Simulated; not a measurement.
**CH5ClGaN: an energy map over bond length Ga2–N3 and dihedral C1–Ga2–N3–H8**

A grid of calculations on CH₅ClGaN, SMILES [CH3][Ga]([NH2])[Cl], to see where the energy is lowest and how it rises around there.

Program: an electronic-structure code. Level of theory: RKS SPW92 (LDA)/def2-TZVP. These are calculated values, not measurements.

## 1. Where the work starts

SMILES `[CH3][Ga]([NH2])[Cl]`, 9 atoms, charge 0, spin multiplicity 1.

Atoms are counted from 1 here; the program's logs count them from 0.

Bond lengths: C1–Ga2 1.958 Å, C1–H5 1.108 Å, C1–H6 1.107 Å, C1–H7 1.109 Å, Ga2–N3 1.816 Å, Ga2–Cl4 2.182 Å, N3–H8 1.021 Å, N3–H9 1.021 Å. Angles: Ga2–C1–H5 109.6°, Ga2–C1–H6 111.5°, Ga2–C1–H7 109.3°, H5–C1–H6 109.3°, H5–C1–H7 108.0°, H6–C1–H7 109.0°, C1–Ga2–N3 127.6°, C1–Ga2–Cl4 120.3°, N3–Ga2–Cl4 112.0°, Ga2–N3–H8 122.9°, Ga2–N3–H9 124.6°, H8–N3–H9 112.6°.

As a file:

| atom | x (Å) | y (Å) | z (Å) |
| --- | --- | --- | --- |
| C1 | -0.1287 | 1.5157 | -0.3553 |
| Ga2 | -0.0524 | -0.4403 | -0.4172 |
| N3 | 0.3202 | -1.5792 | 0.9474 |
| Cl4 | -0.4505 | -1.5006 | -2.2823 |
| H5 | 0.5115 | 1.9380 | -1.1549 |
| H6 | 0.2067 | 1.9037 | 0.6261 |
| H7 | -1.1700 | 1.8485 | -0.5390 |
| H8 | 0.3350 | -2.5936 | 0.8337 |
| H9 | 0.5391 | -1.2889 | 1.9010 |

This geometry comes from a loose relaxation at PBE in a small basis, which is not shown.

## 2. The minimum at this level

input.yaml reads:

```yaml
crystal:
  periodic: [false, false, false]
  atoms:
    - { symbol: C, position_ang: [-0.128697, 1.515663, -0.355347] }
    - { symbol: Ga, position_ang: [-0.052364, -0.440293, -0.417216] }
    - { symbol: "N", position_ang: [0.320239, -1.579181, 0.947372] }
    - { symbol: Cl, position_ang: [-0.450542, -1.500614, -2.282255] }
    - { symbol: H, position_ang: [0.511501, 1.937967, -1.154915] }
    - { symbol: H, position_ang: [0.206666, 1.903674, 0.62613] }
    - { symbol: H, position_ang: [-1.170047, 1.848534, -0.539042] }
    - { symbol: H, position_ang: [0.335014, -2.593556, 0.833698] }
    - { symbol: H, position_ang: [0.53908, -1.288924, 1.900986] }
basis:
  gaussian: { orbitals: def2-TZVP }
hamiltonian:
  xc: lda
output:
  forces: true
relax:
  f_tol: 0.003
  max_steps: 120
```

The run is started by

```bash
> dft run input.yaml --threads 1 --pin off --max-ram 2560MiB --backend cpu --events-out ev --progress --plain --runs-dir out
```

Output:

```text
Warning: RAYON_NUM_THREADS=1 ignored (pool sized by the plan → 1); use --threads N
The last accepted step is kept in <dir> (removed where the run ends without a failure and the disk answers)
Engine: dft, aarch64-unknown-linux-gnu
Functional definition: SPW92
  exchange = slater_x
  correlation = pw_c
1179 factors; their error is unknown
mean field evaluation 1: about -67346.6385 eV, gradient 1.1e2 eV
mean field evaluation 2: about -67279.4852 eV, gradient 1.8e2 eV
mean field evaluation 4: about -67366.3217 eV, gradient 2.3e1 eV
mean field evaluation 8: about -67367.4289 eV, gradient 1.5e-1 eV
mean field evaluation 16: about -67367.4000 eV, gradient 6.3e-4 eV
mean field -67367.39997274 eV, -2475.7062857346 hartree, gradient 3.8e-5 eV, S^2 0.000000; 0 other end points of the search recorded, 0 dependent functions left out
the calculation of the forces begins
reference -67367.40001090 eV, -2475.7062871367 hartree; 33, 33 occupied and 144, 144 virtual orbitals, 1179 factors
relax step   1: F+E_penalty+E_count = -67367.39997274 eV  Δ(F+E_penalty+E_count) = +0.000e0 eV  max|allowed force component| = 5.305e-1 eV/Å  Δτ_max = 0.0000 Å  (30 SCF iters, accepted)
these checks for a lower state are left out or cut short: starts, cluster_reference, orbital_swaps, neighbouring_geometries, increment
1179 factors; their error is unknown
mean field -67367.43380354 eV, -2475.7075289933 hartree, gradient 1.9e-5 eV, S^2 0.000000; 0 other end points of the search recorded, 0 dependent functions left out
the calculation of the forces begins
reference -67367.43384148 eV, -2475.7075303877 hartree; 33, 33 occupied and 144, 144 virtual orbitals, 1179 factors
relax step   2: F+E_penalty+E_count = -67367.43380354 eV  Δ(F+E_penalty+E_count) = -3.383e-2 eV  max|allowed force component| = 1.578e-1 eV/Å  Δτ_max = 0.0500 Å  (31 SCF iters, accepted)
these checks for a lower state are left out or cut short: starts, cluster_reference, orbital_swaps, neighbouring_geometries, increment
1179 factors; their error is unknown
mean field evaluation 32: about -67367.4375 eV, gradient 3.3e-3 eV
mean field -67367.43752663 eV, -2475.7076658144 hartree, gradient 1.8e-5 eV, S^2 0.000000; 0 other end points of the search recorded, 0 dependent functions left out
the calculation of the forces begins
reference -67367.43756450 eV, -2475.7076672060 hartree; 33, 33 occupied and 144, 144 virtual orbitals, 1179 factors
relax step   3: F+E_penalty+E_count = -67367.43752663 eV  Δ(F+E_penalty+E_count) = -3.723e-3 eV  max|allowed force component| = 3.687e-2 eV/Å  Δτ_max = 0.0153 Å  (32 SCF iters, accepted)
these checks for a lower state are left out or cut short: starts, cluster_reference, orbital_swaps, neighbouring_geometries, increment
1179 factors; their error is unknown
mean field -67367.43764150 eV, -2475.7076700359 hartree, gradient 1.9e-5 eV, S^2 0.000000; 0 other end points of the search recorded, 0 dependent functions left out
the calculation of the forces begins
reference -67367.43767937 eV, -2475.7076714277 hartree; 33, 33 occupied and 144, 144 virtual orbitals, 1179 factors
relax step   4: F+E_penalty+E_count = -67367.43764150 eV  Δ(F+E_penalty+E_count) = -1.149e-4 eV  max|allowed force component| = 1.532e-2 eV/Å  Δτ_max = 0.0061 Å  (32 SCF iters, accepted)
these checks for a lower state are left out or cut short: starts, cluster_reference, orbital_swaps, neighbouring_geometries, increment
1179 factors; their error is unknown
mean field -67367.43761334 eV, -2475.7076690011 hartree, gradient 1.9e-5 eV, S^2 0.000000; 0 other end points of the search recorded, 0 dependent functions left out
the calculation of the forces begins
reference -67367.43765123 eV, -2475.7076703933 hartree; 33, 33 occupied and 144, 144 virtual orbitals, 1179 factors
relax step   5: F+E_penalty+E_count = -67367.43761334 eV  Δ(F+E_penalty+E_count) = +2.816e-5 eV  max|allowed force component| = 3.365e-2 eV/Å  Δτ_max = 0.0069 Å  (32 SCF iters, rejected (line search))
these checks for a lower state are left out or cut short: starts, cluster_reference, orbital_swaps, neighbouring_geometries, increment
1179 factors; their error is unknown
mean field -67367.43769197 eV, -2475.7076718904 hartree, gradient 1.9e-5 eV, S^2 0.000000; 0 other end points of the search recorded, 0 dependent functions left out
the calculation of the forces begins
reference -67367.43772985 eV, -2475.7076732825 hartree; 33, 33 occupied and 144, 144 virtual orbitals, 1179 factors
relax step   6: F+E_penalty+E_count = -67367.43769197 eV  Δ(F+E_penalty+E_count) = -5.047e-5 eV  max|allowed force component| = 5.845e-3 eV/Å  Δτ_max = 0.0034 Å  (33 SCF iters, accepted)
these checks for a lower state are left out or cut short: starts, cluster_reference, orbital_swaps, neighbouring_geometries, increment
1179 factors; their error is unknown
mean field -67367.43775127 eV, -2475.7076740698 hartree, gradient 1.9e-5 eV, S^2 0.000000; 0 other end points of the search recorded, 0 dependent functions left out
the calculation of the forces begins
reference -67367.43778915 eV, -2475.7076754617 hartree; 33, 33 occupied and 144, 144 virtual orbitals, 1179 factors
relax step   7: F+E_penalty+E_count = -67367.43775127 eV  Δ(F+E_penalty+E_count) = -5.930e-5 eV  max|allowed force component| = 1.996e-3 eV/Å  Δτ_max = 0.0099 Å  (32 SCF iters, accepted)
these checks for a lower state are left out or cut short: starts, cluster_reference, orbital_swaps, neighbouring_geometries, increment
1179 factors; their error is unknown
mean field evaluation 64: about -67367.4661 eV, gradient 2.1e-3 eV
mean field -67367.43779538 eV, -2475.7076756908 hartree, gradient 1.9e-5 eV, S^2 0.000000; 0 other end points of the search recorded, 0 dependent functions left out
the calculation of the forces begins
reference -67367.43783324 eV, -2475.7076770822 hartree; 33, 33 occupied and 144, 144 virtual orbitals, 1179 factors
relax step   8: F+E_penalty+E_count = -67367.43779538 eV  Δ(F+E_penalty+E_count) = -4.411e-5 eV  max|allowed force component| = 7.445e-3 eV/Å  Δτ_max = 0.0180 Å  (30 SCF iters, accepted)
these checks for a lower state are left out or cut short: starts, cluster_reference, orbital_swaps, neighbouring_geometries, increment
1179 factors; their error is unknown
mean field -67367.43781792 eV, -2475.7076765193 hartree, gradient 1.9e-5 eV, S^2 0.000000; 0 other end points of the search recorded, 0 dependent functions left out
the calculation of the forces begins
reference -67367.43785577 eV, -2475.7076779102 hartree; 33, 33 occupied and 144, 144 virtual orbitals, 1179 factors
relax step   9: F+E_penalty+E_count = -67367.43781792 eV  Δ(F+E_penalty+E_count) = -2.254e-5 eV  max|allowed force component| = 8.800e-3 eV/Å  Δτ_max = 0.0147 Å  (31 SCF iters, accepted)
these checks for a lower state are left out or cut short: starts, cluster_reference, orbital_swaps, neighbouring_geometries, increment
1179 factors; their error is unknown
mean field -67367.43780089 eV, -2475.7076758933 hartree, gradient 1.8e-5 eV, S^2 0.000000; 0 other end points of the search recorded, 0 dependent functions left out
the calculation of the forces begins
reference -67367.43783871 eV, -2475.7076772833 hartree; 33, 33 occupied and 144, 144 virtual orbitals, 1179 factors
relax step  10: F+E_penalty+E_count = -67367.43780089 eV  Δ(F+E_penalty+E_count) = +1.703e-5 eV  max|allowed force component| = 2.980e-2 eV/Å  Δτ_max = 0.0298 Å  (30 SCF iters, rejected (line search))
these checks for a lower state are left out or cut short: starts, cluster_reference, orbital_swaps, neighbouring_geometries, increment
1179 factors; their error is unknown
mean field -67367.43784940 eV, -2475.7076776761 hartree, gradient 1.9e-5 eV, S^2 0.000000; 0 other end points of the search recorded, 0 dependent functions left out
the calculation of the forces begins
reference -67367.43788723 eV, -2475.7076790663 hartree; 33, 33 occupied and 144, 144 virtual orbitals, 1179 factors
relax step  11: F+E_penalty+E_count = -67367.43784940 eV  Δ(F+E_penalty+E_count) = -3.148e-5 eV  max|allowed force component| = 7.086e-3 eV/Å  Δτ_max = 0.0146 Å  (31 SCF iters, accepted)
these checks for a lower state are left out or cut short: starts, cluster_reference, orbital_swaps, neighbouring_geometries, increment
1179 factors; their error is unknown
mean field evaluation 96: about -67367.4379 eV, gradient 1.9e-5 eV
mean field -67367.43785639 eV, -2475.7076779329 hartree, gradient 1.9e-5 eV, S^2 0.000000; 0 other end points of the search recorded, 0 dependent functions left out
the calculation of the forces begins
reference -67367.43789420 eV, -2475.7076793223 hartree; 33, 33 occupied and 144, 144 virtual orbitals, 1179 factors
relax step  12: F+E_penalty+E_count = -67367.43785639 eV  Δ(F+E_penalty+E_count) = -6.989e-6 eV  max|allowed force component| = 1.192e-2 eV/Å  Δτ_max = 0.0289 Å  (30 SCF iters, accepted)
these checks for a lower state are left out or cut short: starts, cluster_reference, orbital_swaps, neighbouring_geometries, increment
1179 factors; their error is unknown
mean field -67367.43787482 eV, -2475.7076786103 hartree, gradient 1.9e-5 eV, S^2 0.000000; 0 other end points of the search recorded, 0 dependent functions left out
the calculation of the forces begins
reference -67367.43791263 eV, -2475.7076799998 hartree; 33, 33 occupied and 144, 144 virtual orbitals, 1179 factors
relax step  13: F+E_penalty+E_count = -67367.43787482 eV  Δ(F+E_penalty+E_count) = -1.843e-5 eV  max|allowed force component| = 7.291e-3 eV/Å  Δτ_max = 0.0061 Å  (32 SCF iters, accepted)
these checks for a lower state are left out or cut short: starts, cluster_reference, orbital_swaps, neighbouring_geometries, increment
1179 factors; their error is unknown
mean field -67367.43787683 eV, -2475.7076786842 hartree, gradient 1.9e-5 eV, S^2 0.000000; 0 other end points of the search recorded, 0 dependent functions left out
the calculation of the forces begins
reference -67367.43791464 eV, -2475.7076800736 hartree; 33, 33 occupied and 144, 144 virtual orbitals, 1179 factors
relax step  14: F+E_penalty+E_count = -67367.43787683 eV  Δ(F+E_penalty+E_count) = -2.009e-6 eV  max|allowed force component| = 5.028e-3 eV/Å  Δτ_max = 0.0022 Å  (33 SCF iters, accepted)
these checks for a lower state are left out or cut short: starts, cluster_reference, orbital_swaps, neighbouring_geometries, increment
1179 factors; their error is unknown
mean field -67367.43787911 eV, -2475.7076787680 hartree, gradient 1.9e-5 eV, S^2 0.000000; 0 other end points of the search recorded, 0 dependent functions left out
the calculation of the forces begins
reference -67367.43791692 eV, -2475.7076801574 hartree; 33, 33 occupied and 144, 144 virtual orbitals, 1179 factors
relax step  15: F+E_penalty+E_count = -67367.43787911 eV  Δ(F+E_penalty+E_count) = -2.281e-6 eV  max|allowed force component| = 3.388e-3 eV/Å  Δτ_max = 0.0011 Å  (33 SCF iters, accepted)
these checks for a lower state are left out or cut short: starts, cluster_reference, orbital_swaps, neighbouring_geometries, increment
1179 factors; their error is unknown
mean field -67367.43788006 eV, -2475.7076788027 hartree, gradient 1.9e-5 eV, S^2 0.000000; 0 other end points of the search recorded, 0 dependent functions left out
the calculation of the forces begins
reference -67367.43791786 eV, -2475.7076801920 hartree; 33, 33 occupied and 144, 144 virtual orbitals, 1179 factors
relax step  16: F+E_penalty+E_count = -67367.43788006 eV  Δ(F+E_penalty+E_count) = -9.433e-7 eV  max|allowed force component| = 1.893e-3 eV/Å  Δτ_max = 0.0032 Å  (32 SCF iters, accepted)
1179 factors; their error is unknown
mean field evaluation 128: about -67346.5264 eV, gradient 1.1e2 eV
mean field -67367.43788006 eV, -2475.7076788027 hartree, gradient 4.4e-5 eV, S^2 0.000000; 1 other end points of the search recorded, 0 dependent functions left out
the calculation of the forces begins
reference -67367.43791786 eV, -2475.7076801920 hartree; 33, 33 occupied and 144, 144 virtual orbitals, 1179 factors
Total energy: -67367.43791786 eV, -2475.7076801920 hartree
Atom 0 at    -0.130982     1.495779    -0.354731 Å, force     0.000050    -0.001727    -0.000226 eV/Å
Atom 1 at    -0.061925    -0.424253    -0.390272 Å, force     0.000362     0.001893     0.000795 eV/Å
Atom 2 at     0.336362    -1.563830     0.932132 Å, force     0.000163    -0.000101     0.000598 eV/Å
Atom 3 at    -0.502355    -1.469997    -2.206614 Å, force    -0.000289    -0.000431    -0.000762 eV/Å
Atom 4 at     0.572525     1.901487    -1.096909 Å, force    -0.000258     0.000034     0.000299 eV/Å
Atom 5 at     0.122366     1.892722     0.638301 Å, force    -0.000159     0.000198    -0.000278 eV/Å
Atom 6 at    -1.141686     1.831102    -0.631189 Å, force     0.000247     0.000281     0.000020 eV/Å
Atom 7 at     0.339185    -2.570258     0.788704 Å, force    -0.000028    -0.000046    -0.000197 eV/Å
Atom 8 at     0.577361    -1.289481     1.879989 Å, force    -0.000088    -0.000100    -0.000250 eV/Å
Dipole moment:     0.131780     0.239100     0.532481 e Å
```

It took 73 s on 1 thread of Arm Neoverse V2, shared host; peak memory 0.21 GiB.

Step by step:

| step | energy from step 1 (eV) | largest force component (eV/Å) |
| --- | --- | --- |
| 1 | 0.0000 | 0.5305 |
| 2 | -0.0338 | 0.1578 |
| 3 | -0.0376 | 0.0369 |
| 4 | -0.0377 | 0.0153 |
| 5 | -0.0376 | 0.0336 |
| 6 | -0.0377 | 0.0058 |
| 7 | -0.0378 | 0.0020 |
| 8 | -0.0378 | 0.0074 |
| 9 | -0.0378 | 0.0088 |
| 10 | -0.0378 | 0.0298 |
| 11 | -0.0379 | 0.0071 |
| 12 | -0.0379 | 0.0119 |
| 13 | -0.0379 | 0.0073 |
| 14 | -0.0379 | 0.0050 |
| 15 | -0.0379 | 0.0034 |
| 16 | -0.0379 | 0.0019 |

Close pairs (by a distance rule), those that changed most:

| bond | before (Å) | after (Å) | change (Å) |
| --- | --- | --- | --- |
| Ga2–Cl4 | 2.182 | 2.142 | -0.040 |
| C1–Ga2 | 1.958 | 1.922 | -0.037 |
| Ga2–N3 | 1.816 | 1.791 | -0.026 |
| C1–H7 | 1.109 | 1.100 | -0.008 |
| C1–H6 | 1.107 | 1.099 | -0.008 |
| C1–H5 | 1.108 | 1.100 | -0.008 |
| N3–H9 | 1.021 | 1.016 | -0.005 |
| N3–H8 | 1.021 | 1.017 | -0.004 |

## 3. Plan of the scan

- bond length Ga2–N3: 15 values from 1.540 to 2.507 Å
- dihedral C1–Ga2–N3–H8: 15 values from −180 to 156 °, periodic

Nothing else is relaxed (all other coordinates rigid). Energies count from the relaxed molecule at the same level. Points are written as (first, second).

Of the runs on the grid, 3 are shown in the steps below; the others differ only in the two coordinates.

## 4. The run at (1.816 Å, −180°)

input.yaml reads:

```yaml
crystal:
  periodic: [false, false, false]
  atoms:
    - { symbol: C, position_ang: [-0.130982, 1.495779, -0.354731] }
    - { symbol: Ga, position_ang: [-0.061925, -0.424253, -0.390272] }
    - { symbol: "N", position_ang: [0.342026, -1.580037, 0.950938] }
    - { symbol: Cl, position_ang: [-0.502355, -1.469997, -2.206614] }
    - { symbol: H, position_ang: [0.572525, 1.901487, -1.096909] }
    - { symbol: H, position_ang: [0.122366, 1.892722, 0.638301] }
    - { symbol: H, position_ang: [-1.141686, 1.831102, -0.631189] }
    - { symbol: H, position_ang: [0.345022, -2.586458, 0.807464] }
    - { symbol: H, position_ang: [0.582858, -1.305695, 1.89884] }
basis:
  gaussian: { orbitals: def2-TZVP }
hamiltonian:
  xc: lda
output:
  forces: true
```

The run is started by

```bash
> dft run input.yaml --threads 1 --pin off --max-ram 2560MiB --backend cpu --events-out ev --progress --plain --runs-dir out
```

Output:

```text
Warning: RAYON_NUM_THREADS=1 ignored (pool sized by the plan → 1); use --threads N
[... 4 set-up lines as earlier in the session ...]
1179 factors; their error is unknown
mean field evaluation 1: about -67346.4981 eV, gradient 1.1e2 eV
mean field evaluation 2: about -67280.6120 eV, gradient 1.8e2 eV
mean field evaluation 4: about -67366.4435 eV, gradient 2.2e1 eV
mean field evaluation 8: about -67367.4588 eV, gradient 1.5e-1 eV
mean field evaluation 16: about -67367.4300 eV, gradient 3.5e-3 eV
mean field -67367.42999259 eV, -2475.7073889437 hartree, gradient 5.1e-5 eV, S^2 0.000000; 0 other end points of the search recorded, 0 dependent functions left out
the calculation of the forces begins
reference -67367.43003046 eV, -2475.7073903352 hartree; 33, 33 occupied and 144, 144 virtual orbitals, 1179 factors
Total energy: -67367.43003046 eV, -2475.7073903352 hartree
Atom 0 at    -0.130982     1.495779    -0.354731 Å, force     0.004456     0.003048     0.017437 eV/Å
Atom 1 at    -0.061925    -0.424253    -0.390272 Å, force     0.124632    -0.383961     0.408794 eV/Å
Atom 2 at     0.342026    -1.580037     0.950938 Å, force    -0.125895     0.363507    -0.417598 eV/Å
Atom 3 at    -0.502355    -1.469997    -2.206614 Å, force     0.005575     0.003107     0.021580 eV/Å
Atom 4 at     0.572525     1.901487    -1.096909 Å, force     0.001736    -0.005715    -0.000947 eV/Å
Atom 5 at     0.122366     1.892722     0.638301 Å, force    -0.000367    -0.000937    -0.001219 eV/Å
Atom 6 at    -1.141686     1.831102    -0.631189 Å, force    -0.001605    -0.005572    -0.000150 eV/Å
Atom 7 at     0.345022    -2.586458     0.807464 Å, force    -0.005743     0.008017    -0.019983 eV/Å
Atom 8 at     0.582858    -1.305695     1.898840 Å, force    -0.002787     0.018505    -0.007915 eV/Å
Dipole moment:     0.127080     0.251539     0.516721 e Å
```

Run time: 3.9 s. Hardware: 1 thread of Arm Neoverse V2, shared host; peak memory 0.2 GiB.

On the map this point reads 0.008 eV.

## 5. The run at (1.954 Å, −60°)

input.yaml reads:

```yaml
crystal:
  periodic: [false, false, false]
  atoms:
    - { symbol: C, position_ang: [-0.130982, 1.495779, -0.354731] }
    - { symbol: Ga, position_ang: [-0.061925, -0.424253, -0.390272] }
    - { symbol: "N", position_ang: [0.372723, -1.667866, 1.052859] }
    - { symbol: Cl, position_ang: [-0.502355, -1.469997, -2.206614] }
    - { symbol: H, position_ang: [0.572525, 1.901487, -1.096909] }
    - { symbol: H, position_ang: [0.122366, 1.892722, 0.638301] }
    - { symbol: H, position_ang: [-1.141686, 1.831102, -0.631189] }
    - { symbol: H, position_ang: [1.272602, -1.646072, 1.525318] }
    - { symbol: H, position_ang: [-0.252423, -2.386394, 1.405976] }
basis:
  gaussian: { orbitals: def2-TZVP }
hamiltonian:
  xc: lda
output:
  forces: true
```

The run is started by

```bash
> dft run input.yaml --threads 1 --pin off --max-ram 2560MiB --backend cpu --events-out ev --progress --plain --runs-dir out
```

Output:

```text
Warning: RAYON_NUM_THREADS=1 ignored (pool sized by the plan → 1); use --threads N
[... 4 set-up lines as earlier in the session ...]
1179 factors; their error is unknown
mean field evaluation 1: about -67345.6547 eV, gradient 1.1e2 eV
mean field evaluation 2: about -67266.6346 eV, gradient 1.8e2 eV
mean field evaluation 4: about -67365.8163 eV, gradient 2.2e1 eV
mean field evaluation 8: about -67366.8950 eV, gradient 2.1e-1 eV
mean field evaluation 16: about -67366.8689 eV, gradient 3.4e-3 eV
mean field -67366.86885042 eV, -2475.6867673491 hartree, gradient 4.6e-5 eV, S^2 0.000000; 0 other end points of the search recorded, 0 dependent functions left out
the calculation of the forces begins
reference -67366.86888908 eV, -2475.6867687699 hartree; 33, 33 occupied and 144, 144 virtual orbitals, 1179 factors
Total energy: -67366.86888908 eV, -2475.6867687699 hartree
Atom 0 at    -0.130982     1.495779    -0.354731 Å, force     0.175747     0.073872     0.034807 eV/Å
Atom 1 at    -0.061925    -0.424253    -0.390272 Å, force     0.492659    -1.725308     1.691471 eV/Å
Atom 2 at     0.372723    -1.667866     1.052859 Å, force    -0.416568     1.608537    -1.551024 eV/Å
Atom 3 at    -0.502355    -1.469997    -2.206614 Å, force    -0.125560     0.085603     0.048950 eV/Å
Atom 4 at     0.572525     1.901487    -1.096909 Å, force    -0.011641     0.013645    -0.034190 eV/Å
Atom 5 at     0.122366     1.892722     0.638301 Å, force    -0.012915    -0.050576     0.001046 eV/Å
Atom 6 at    -1.141686     1.831102    -0.631189 Å, force    -0.025100    -0.057163    -0.019775 eV/Å
Atom 7 at     1.272602    -1.646072     1.525318 Å, force    -0.124737     0.146601     0.096552 eV/Å
Atom 8 at    -0.252423    -2.386394     1.405976 Å, force     0.048115    -0.095210    -0.267837 eV/Å
Dipole moment:     0.095670     0.360478     0.387910 e Å
```

It took 3.8 s on 1 thread of Arm Neoverse V2, shared host; peak memory 0.2 GiB.

Energy on the map's scale: 0.57 eV.

(Part 1 of 2 ends here.)
